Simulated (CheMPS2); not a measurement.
# DMRG/STO-3G run of CH2GeN (SMILES N#[C][GeH2]), part 2 of 2

CheMPS2 1.8.12.

## Step 3: The distorted shape: the energy at DMRG/STO-3G

File prepare.py:

```python
from pyscf import ao2mo, cc, dft, gto, mcscf, mp, scf
from pyscf.tools import fcidump

mol = gto.M(atom="""
N      2.262210    -0.659595     1.271100
C      1.509910    -0.166195     0.548300
Ge     0.355610     0.611105    -0.762200
H     -1.658900    -0.498000    -0.695900
H      0.267210     2.118105    -0.491000
""", basis="sto-3g", charge=0, spin=1, verbose=4)
print("nao = %d" % (mol.nao))
mf = scf.ROHF(mol)
mf.conv_tol = 1e-10
mf.max_cycle = 200
mf.kernel()
if not mf.converged:
    mf = mf.newton().run(mf.mo_coeff, mf.mo_occ)
print("SCF energy = %.10f" % (mf.e_tot))
# single-reference ladder for comparison
ref = scf.UHF(mol).run(mf.make_rdm1(), conv_tol=1e-10)
pt = mp.MP2(ref, frozen=11).run()
mycc = cc.CCSD(ref, frozen=11)
mycc.max_cycle = 150
mycc.kernel()
print(f"E(MP2) = {pt.e_tot:.10f}")
if mycc.converged:
    print(f"CCSD total energy = {mycc.e_tot:.10f}")
    print(f"CCSD(T) total energy = {mycc.e_tot + mycc.ccsd_t():.10f}")
# a few density functionals on the same geometry and basis
ks = dft.UKS(mol, xc="camb3lyp").set(conv_tol=1e-9, verbose=3).run(mf.make_rdm1())
if ks.converged:
    print("E(CAM-B3LYP) = %.8f" % (ks.e_tot))
ks = dft.UKS(mol, xc="b3lyp").set(conv_tol=1e-9, verbose=3).run(mf.make_rdm1())
if ks.converged:
    print(f"E(B3LYP) = {ks.e_tot:.8f}")
ks = dft.UKS(mol, xc="pbe0").set(conv_tol=1e-9, verbose=3).run(mf.make_rdm1())
if ks.converged:
    print(f"E(PBE0) = {ks.e_tot:.8f}")
# rotate to MP2 natural orbitals
occ_no, mo = mcscf.addons.make_natural_orbitals(mp.MP2(mf.to_uhf(), frozen=11).run())
mf.mo_coeff = mo
# write the integrals of the correlated orbitals
cas = mcscf.CASCI(mf, 19, 25)
h1, ecore = cas.get_h1eff()
fcidump.from_integrals("FCIDUMP", h1, cas.get_h2eff(), 19, 25, nuc=ecore, ms=1)
```

File chemps2.input:

```
FCIDUMP = FCIDUMP
GROUP = 0
MULTIPLICITY = 2
NELECTRONS = 25
IRREP = 0
EXCITATION = 0
SWEEP_STATES = 100, 150, 200, 200
SWEEP_ENERGY_CONV = 1e-04, 1e-04, 1e-04, 1e-06
SWEEP_MAX_SWEEPS = 4, 4, 3, 6
SWEEP_NOISE_PREFAC = 0.05, 0.05, 0.005, 0.0
SWEEP_DVDSON_RTOL = 3e-04, 3e-04, 3e-04, 3e-05
NOCC = 0
NACT = 19
NVIR = 0
MOLCAS_FIEDLER = TRUE
PRINT_CORR = TRUE
TMP_FOLDER = .
```

Command:

```
$ python prepare.py && chemps2 --file=chemps2.input
```

Log:

```text
$ python prepare.py

[INPUT] verbose = 4
[INPUT] num. atoms = 5
[INPUT] num. electrons = 47
[INPUT] charge = 0
[INPUT] spin (= nelec alpha-beta = 2S) = 1
[INPUT] symmetry False subgroup None
[INPUT] Mole.unit = angstrom
[INPUT] Symbol           X                Y                Z      unit          X                Y                Z       unit  Magmom
[INPUT]  1 N      2.262210000000  -0.659595000000   1.271100000000 AA    4.274957336252  -1.246453903132   2.402030876935 Bohr   0.0
[INPUT]  2 C      1.509910000000  -0.166195000000   0.548300000000 AA    2.853316372742  -0.314063033272   1.036136834099 Bohr   0.0
[INPUT]  3 Ge     0.355610000000   0.611105000000  -0.762200000000 AA    0.672005507157   1.154821083352  -1.440349252143 Bohr   0.0
[INPUT]  4 H     -1.658900000000  -0.498000000000  -0.695900000000 AA   -3.134866668041  -0.941083610033  -1.315060410085 Bohr   0.0
[INPUT]  5 H      0.267210000000   2.118105000000  -0.491000000000 AA    0.504953717745   4.002638353072  -0.927855527161 Bohr   0.0

nuclear repulsion = 133.537571327452
number of shells = 16
number of NR pGTOs = 90
number of NR cGTOs = 30
basis = sto-3g
ecp = {}
CPU time:         0.47
nao = 30

******** <class 'pyscf.scf.rohf.ROHF'> ********
method = ROHF
initial guess = minao
damping factor = 0
level_shift factor = 0
DIIS = <class 'pyscf.scf.diis.CDIIS'>
diis_start_cycle = 1
diis_space = 8
diis_damp = 0
SCF conv_tol = 1e-10
SCF conv_tol_grad = None
SCF max_cycles = 200
direct_scf = True
direct_scf_tol = 1e-13
chkfile to save SCF result = tmps3k0zlv0
max_memory 1800 MB (current use 108 MB)
num. doubly occ = 23  num. singly occ = 1
Set gradient conv threshold to 1e-05
init E= -2141.25044063886
[... the frontier-level lines of each cycle are left out ...]
cycle= 1 E= -2143.77307360576  delta_E= -2.52  |g|= 0.417  |ddm|=  2.2
cycle= 2 E= -2143.86095312358  delta_E= -0.0879  |g|= 0.16  |ddm|= 0.795
cycle= 3 E= -2143.87388408479  delta_E= -0.0129  |g|= 0.0551  |ddm|= 0.284
cycle= 4 E= -2143.87560855873  delta_E= -0.00172  |g|= 0.026  |ddm|= 0.0872
cycle= 5 E= -2143.87624742693  delta_E= -0.000639  |g|= 0.00626  |ddm|= 0.0642
cycle= 6 E= -2143.87640673412  delta_E= -0.000159  |g|= 0.00217  |ddm|= 0.0412
cycle= 7 E= -2143.87642574229  delta_E= -1.9e-05  |g|= 0.000773  |ddm|= 0.0166
cycle= 8 E= -2143.87642669233  delta_E= -9.5e-07  |g|= 0.000369  |ddm|= 0.00238
cycle= 9 E= -2143.87642695455  delta_E= -2.62e-07  |g|= 0.000104  |ddm|= 0.0013
cycle= 10 E= -2143.87642697338  delta_E= -1.88e-08  |g|= 2.26e-05  |ddm|= 0.000374
cycle= 11 E= -2143.87642697398  delta_E= -6.05e-10  |g|= 5.58e-06  |ddm|= 7.79e-05
cycle= 12 E= -2143.87642697402  delta_E= -3.27e-11  |g|= 1.71e-06  |ddm|= 1.24e-05
Extra cycle  E= -2143.87642697402  delta_E= -1.36e-12  |g|= 9.16e-07  |ddm|= 3.14e-06
converged SCF energy = -2143.87642697402
SCF energy = -2143.8764269740

******** <class 'pyscf.scf.uhf.UHF'> ********
method = UHF
initial guess = minao
damping factor = 0
level_shift factor = 0
DIIS = <class 'pyscf.scf.diis.CDIIS'>
diis_start_cycle = 1
diis_space = 8
diis_damp = 0
SCF conv_tol = 1e-10
SCF conv_tol_grad = None
SCF max_cycles = 50
direct_scf = True
direct_scf_tol = 1e-13
chkfile to save SCF result = tmp3gc7767f
max_memory 1800 MB (current use 115 MB)
number electrons alpha = 24  beta = 23
Set gradient conv threshold to 1e-05
init E= -2143.87642697402
cycle= 1 E= -2143.87740632527  delta_E= -0.000979  |g|= 0.0165  |ddm|= 0.048
cycle= 2 E= -2143.87840187026  delta_E= -0.000996  |g|= 0.018  |ddm|= 0.0481
cycle= 3 E= -2143.87727305349  delta_E= 0.00113  |g|= 0.0153  |ddm|= 0.057
cycle= 4 E= -2143.87588005392  delta_E= 0.00139  |g|= 0.00757  |ddm|= 0.159
cycle= 5 E= -2143.87610670935  delta_E= -0.000227  |g|= 0.00683  |ddm|= 0.027
cycle= 6 E= -2143.87623714159  delta_E= -0.00013  |g|= 0.00625  |ddm|= 0.0184
cycle= 7 E= -2143.87655613677  delta_E= -0.000319  |g|= 0.00564  |ddm|= 0.0472
cycle= 8 E= -2143.87683661627  delta_E= -0.00028  |g|= 0.00522  |ddm|= 0.0445
cycle= 9 E= -2143.87712687269  delta_E= -0.00029  |g|= 0.00484  |ddm|= 0.046
cycle= 10 E= -2143.8774801678  delta_E= -0.000353  |g|= 0.00419  |ddm|= 0.0635
cycle= 11 E= -2143.87797704985  delta_E= -0.000497  |g|= 0.00204  |ddm|= 0.132
cycle= 12 E= -2143.87802796909  delta_E= -5.09e-05  |g|= 0.000914  |ddm|= 0.0337
cycle= 13 E= -2143.87802866838  delta_E= -6.99e-07  |g|= 0.00074  |ddm|= 0.0374
cycle= 14 E= -2143.878031128  delta_E= -2.46e-06  |g|= 0.00055  |ddm|= 0.0344
cycle= 15 E= -2143.87803615343  delta_E= -5.03e-06  |g|= 0.000143  |ddm|= 0.02
cycle= 16 E= -2143.87803649675  delta_E= -3.43e-07  |g|= 2.77e-05  |ddm|= 0.00392
cycle= 17 E= -2143.87803649758  delta_E= -8.29e-10  |g|= 1.98e-05  |ddm|= 0.000122
cycle= 18 E= -2143.878036483  delta_E= 1.46e-08  |g|= 3.01e-05  |ddm|= 0.00079
cycle= 19 E= -2143.87803649655  delta_E= -1.36e-08  |g|= 6.14e-06  |ddm|= 0.000889
cycle= 20 E= -2143.87803649657  delta_E= -1.09e-11  |g|= 1.93e-06  |ddm|= 9.22e-05
Extra cycle  E= -2143.87803649657  delta_E= -8.64e-12  |g|= 1.32e-06  |ddm|= 4.27e-06
converged SCF energy = -2143.87803649657  <S^2> = 0.89238661  2S+1 = 2.1376498

******** <class 'pyscf.mp.ump2.UMP2'> ********
nocc = (np.int64(13), np.int64(12)), nmo = (19, 19)
frozen orbitals 11
max_memory 1800 MB (current use 125 MB)
E(UMP2) = -2144.06074521678  E_corr = -0.182708720209045
E(SCS-UMP2) = -2144.0659053324  E_corr = -0.18786883582111
E_corr(same-spin) = -0.0362095712650893
E_corr(oppo-spin) = -0.146499148943956

******** <class 'pyscf.cc.uccsd.UCCSD'> ********
CC2 = 0
CCSD nocc = (np.int64(13), np.int64(12)), nmo = (19, 19)
frozen orbitals 11
max_cycle = 150
direct = 0
conv_tol = 1e-07
conv_tol_normt = 1e-06
[... 4 lines left out ...]
Init t2, MP2 energy = -0.182708727541249
[... 25 lines left out ...]
CCSD total energy = -2144.1121366544
[... 11 lines left out ...]
converged SCF energy = -2145.71543034732  <S^2> = 0.84819045  2S+1 = 2.0958917
[... 21 lines left out ...]
converged SCF energy = -2145.41816433918  <S^2> = 0.80222685  2S+1 = 2.0515622
[... 85 lines left out ...]
***     Maximum discarded weight = 0
[... 39 lines left out ...]
***     Maximum discarded weight = 1.98091777253301e-05
[... 7 lines left out ...]
***     Maximum discarded weight = 9.87978987523094e-05
[... 6 lines left out ...]
***     Maximum discarded weight = 0.000116708103851541
[... 7 lines left out ...]
***     Maximum discarded weight = 0.00011181464800483
[... 6 lines left out ...]
***     Maximum discarded weight = 0.000113354989460059
[... 13 lines left out ...]
***     Minimum energy           = -2144.11672487401
[... 6 lines left out ...]
***     Minimum energy           = -2144.11695466572
[... 7 lines left out ...]
***     Minimum energy           = -2144.11698868964
[... 6 lines left out ...]
***     Minimum energy           = -2144.11701194417
[... 8 lines left out ...]
***     Maximum discarded weight during the last sweep     = 6.28549287716782e-05
[... 6 lines left out ...]
***     Maximum discarded weight = 2.51191430462197e-05
[... 6 lines left out ...]
***     Maximum discarded weight = 3.62232724259801e-05
[... 7 lines left out ...]
***     Maximum discarded weight = 3.75338226563618e-05
[... 6 lines left out ...]
***     Maximum discarded weight = 3.92479171136433e-05
[... 13 lines left out ...]
***     Minimum energy           = -2144.11759122853
[... 6 lines left out ...]
***     Minimum energy           = -2144.11759218501
[... 7 lines left out ...]
***     Minimum energy           = -2144.11759335266
[... 6 lines left out ...]
***     Minimum energy           = -2144.11759358491
[... 7 lines left out ...]
***     Minimum energy           = -2144.11759614219
[... 6 lines left out ...]
***     Minimum energy           = -2144.11759564299
[... 7 lines left out ...]
***     Minimum energy           = -2144.11759770621
[... 6 lines left out ...]
***     Minimum energy           = -2144.11759781204
[... 8 lines left out ...]
***     Maximum discarded weight during the last sweep     = 4.0129411258333e-05
[... 21 lines left out ...]
   Columns 1 to 8

    0.000057   -0.000001   -0.000003   -0.000003    0.000000   -0.000000   -0.000002    0.000000
   -0.000001    0.000091   -0.000002   -0.000006    0.000001   -0.000000   -0.000003   -0.000001
   -0.000003   -0.000002    0.000125    0.000003   -0.000004   -0.000000   -0.000002   -0.000001
[... 15 lines of this table left out ...]
   -0.000016   -0.000011   -0.000001   -0.000017   -0.000132   -0.000016    0.000405    0.000064

   Columns 9 to 16

    0.000000   -0.000005   -0.000000   -0.000001   -0.000003   -0.000001   -0.000000   -0.000010
   -0.000000   -0.000005   -0.000001   -0.000001   -0.000004   -0.000005   -0.000027   -0.000007
   -0.000000   -0.000003   -0.000004   -0.000003   -0.000007   -0.000054   -0.000009   -0.000016
[... 15 lines of this table left out ...]
   -0.000318   -0.000579   -0.000031   -0.000355   -0.000063   -0.000321   -0.000785   -0.001180

   Columns 17 to 19

    0.000001   -0.000000   -0.000016
   -0.000002   -0.000009   -0.000011
   -0.000004   -0.000010   -0.000001
[... 15 lines of this table left out ...]
   -0.000470   -0.003141    0.009447

--------------------------------------------------------
Spin-flip correlation function = < S_i^+ S_j^- > + < S_i^- S_j^+ >
Hamiltonian index order is used!

   Columns 1 to 8

    0.000057   -0.000001   -0.000003   -0.000003    0.000000   -0.000000   -0.000002    0.000000
   -0.000001    0.000091   -0.000002   -0.000006    0.000001   -0.000000   -0.000003   -0.000001
   -0.000003   -0.000002    0.000125    0.000003   -0.000004   -0.000000   -0.000002   -0.000001
[... 15 lines of this table left out ...]
   -0.000016   -0.000011   -0.000001   -0.000017   -0.000132   -0.000016    0.000405    0.000064

   Columns 9 to 16

    0.000000   -0.000005   -0.000000   -0.000001   -0.000003   -0.000001   -0.000000   -0.000010
   -0.000000   -0.000005   -0.000001   -0.000001   -0.000004   -0.000005   -0.000027   -0.000007
   -0.000000   -0.000003   -0.000004   -0.000003   -0.000007   -0.000054   -0.000009   -0.000016
[... 15 lines of this table left out ...]
   -0.000318   -0.000579   -0.000031   -0.000355   -0.000063   -0.000321   -0.000785   -0.001180

   Columns 17 to 19

    0.000001   -0.000000   -0.000016
   -0.000002   -0.000009   -0.000011
   -0.000004   -0.000010   -0.000001
[... 15 lines of this table left out ...]
   -0.000470   -0.003141    0.009447

--------------------------------------------------------
Density correlation function = < n_i n_j > - < n_i > * < n_j >
Hamiltonian index order is used!

   Columns 1 to 8

    0.000089    0.000010    0.000007    0.000010    0.000007    0.000000    0.000007    0.000003
    0.000010    0.000120    0.000008    0.000009    0.000012    0.000001    0.000009    0.000007
    0.000007    0.000008    0.000162    0.000017    0.000009    0.000002    0.000010    0.000014
[... 15 lines of this table left out ...]
   -0.000041   -0.000042   -0.000036   -0.000206   -0.000560   -0.000124   -0.017084   -0.016535

   Columns 9 to 16

    0.000001    0.000002   -0.000000    0.000000   -0.000025   -0.000008   -0.000001   -0.000039
    0.000008    0.000006    0.000002    0.000000   -0.000025   -0.000009   -0.000028   -0.000029
    0.000018    0.000005    0.000006    0.000003   -0.000029   -0.000062   -0.000011   -0.000045
[... 15 lines of this table left out ...]
   -0.004822   -0.004472   -0.000432   -0.001206   -0.002000    0.000408    0.001096    0.001264

   Columns 17 to 19

   -0.000005   -0.000018   -0.000041
   -0.000014   -0.000045   -0.000042
   -0.000021   -0.000057   -0.000036
[... 15 lines of this table left out ...]
    0.000582    0.003402    0.040808

--------------------------------------------------------
Singlet diradical correlation function = < d_i,up d_j,down > + < d_i,down d_j,up > - < d_i,up > * < d_j,down > - < d_i,down > * < d_j,up >
Hamiltonian index order is used!

   Columns 1 to 8

   -0.000000    0.000005    0.000005    0.000007    0.000003    0.000000    0.000005    0.000001
    0.000005   -0.000000    0.000005    0.000008    0.000005    0.000000    0.000006    0.000004
    0.000005    0.000005   -0.000000    0.000007    0.000007    0.000001    0.000006    0.000007
[... 15 lines of this table left out ...]
    0.000022    0.000021    0.000014    0.000079    0.000250    0.000058    0.001971    0.002181

   Columns 9 to 16

    0.000000    0.000005    0.000000    0.000001   -0.000009    0.000003    0.000001    0.000016
    0.000004    0.000008    0.000002    0.000001   -0.000010    0.000006    0.000027    0.000014
    0.000009    0.000007    0.000006    0.000003   -0.000009    0.000055    0.000009    0.000022
[... 15 lines of this table left out ...]
    0.000929    0.001116    0.000194    0.000504   -0.001375    0.000366    0.000929    0.001299

   Columns 17 to 19

    0.000002    0.000007    0.000022
    0.000006    0.000020    0.000021
    0.000011    0.000028    0.000014
[... 15 lines of this table left out ...]
    0.000531    0.003267   -0.000045

--------------------------------------------------------
Two-orbital mutual information = 0.5 * ( s1(i) + s1(j) - s2(i,j) ) * ( 1 - delta(i,j) )
Hamiltonian index order is used!

   Columns 1 to 8

    0           0.000034    0.000022    0.000028    0.000018    0.000000    0.000016    0.000005
    0.000034    0           0.000023    0.000025    0.000030    0.000001    0.000016    0.000009
    0.000022    0.000023    0           0.000044    0.000023    0.000001    0.000020    0.000016
[... 15 lines of this table left out ...]
    0.000069    0.000064    0.000042    0.000215    0.001259    0.000076    0.020737    0.018106

   Columns 9 to 16

    0.000002    0.000008    0.000000    0.000006    0.000028    0.000002    0.000000    0.000036
    0.000007    0.000011    0.000002    0.000001    0.000023    0.000006    0.000046    0.000019
    0.000017    0.000013    0.000005    0.000003    0.000028    0.000097    0.000011    0.000037
[... 15 lines of this table left out ...]
    0.003285    0.002144    0.000087    0.000306    0.003785    0.000153    0.001521    0.001143

   Columns 17 to 19

    0.000002    0.000020    0.000069
    0.000010    0.000064    0.000064
    0.000016    0.000077    0.000042
[... 15 lines of this table left out ...]
    0.000535    0.007898    0

--------------------------------------------------------
```

Wall time 3.8 min (1 thread of Intel Xeon 6975P-C (Granite Rapids), shared host); peak memory 0.23 GiB.

## Step 4: Results

This closing draws on all 2 parts.

Level: DMRG/STO-3G, 11 core orbitals frozen.

```
                                                          quantity           value
                                  run 1, DMRG/STO-3G: total energy  -2144.21667 Eh
                                     distorted shape: total energy  -2144.11760 Eh
energy change with the Ge3–H4 bond stretched from 1.534 to 2.301 Å        2.696 eV
```

With the Ge3–H4 bond stretched from 1.534 to 2.301 Å the energy rises by 2.70 eV (62 kcal/mol). The first shape isn't relaxed at this level, so the change isn't measured from a minimum. The minimal basis adds a large error of its own.
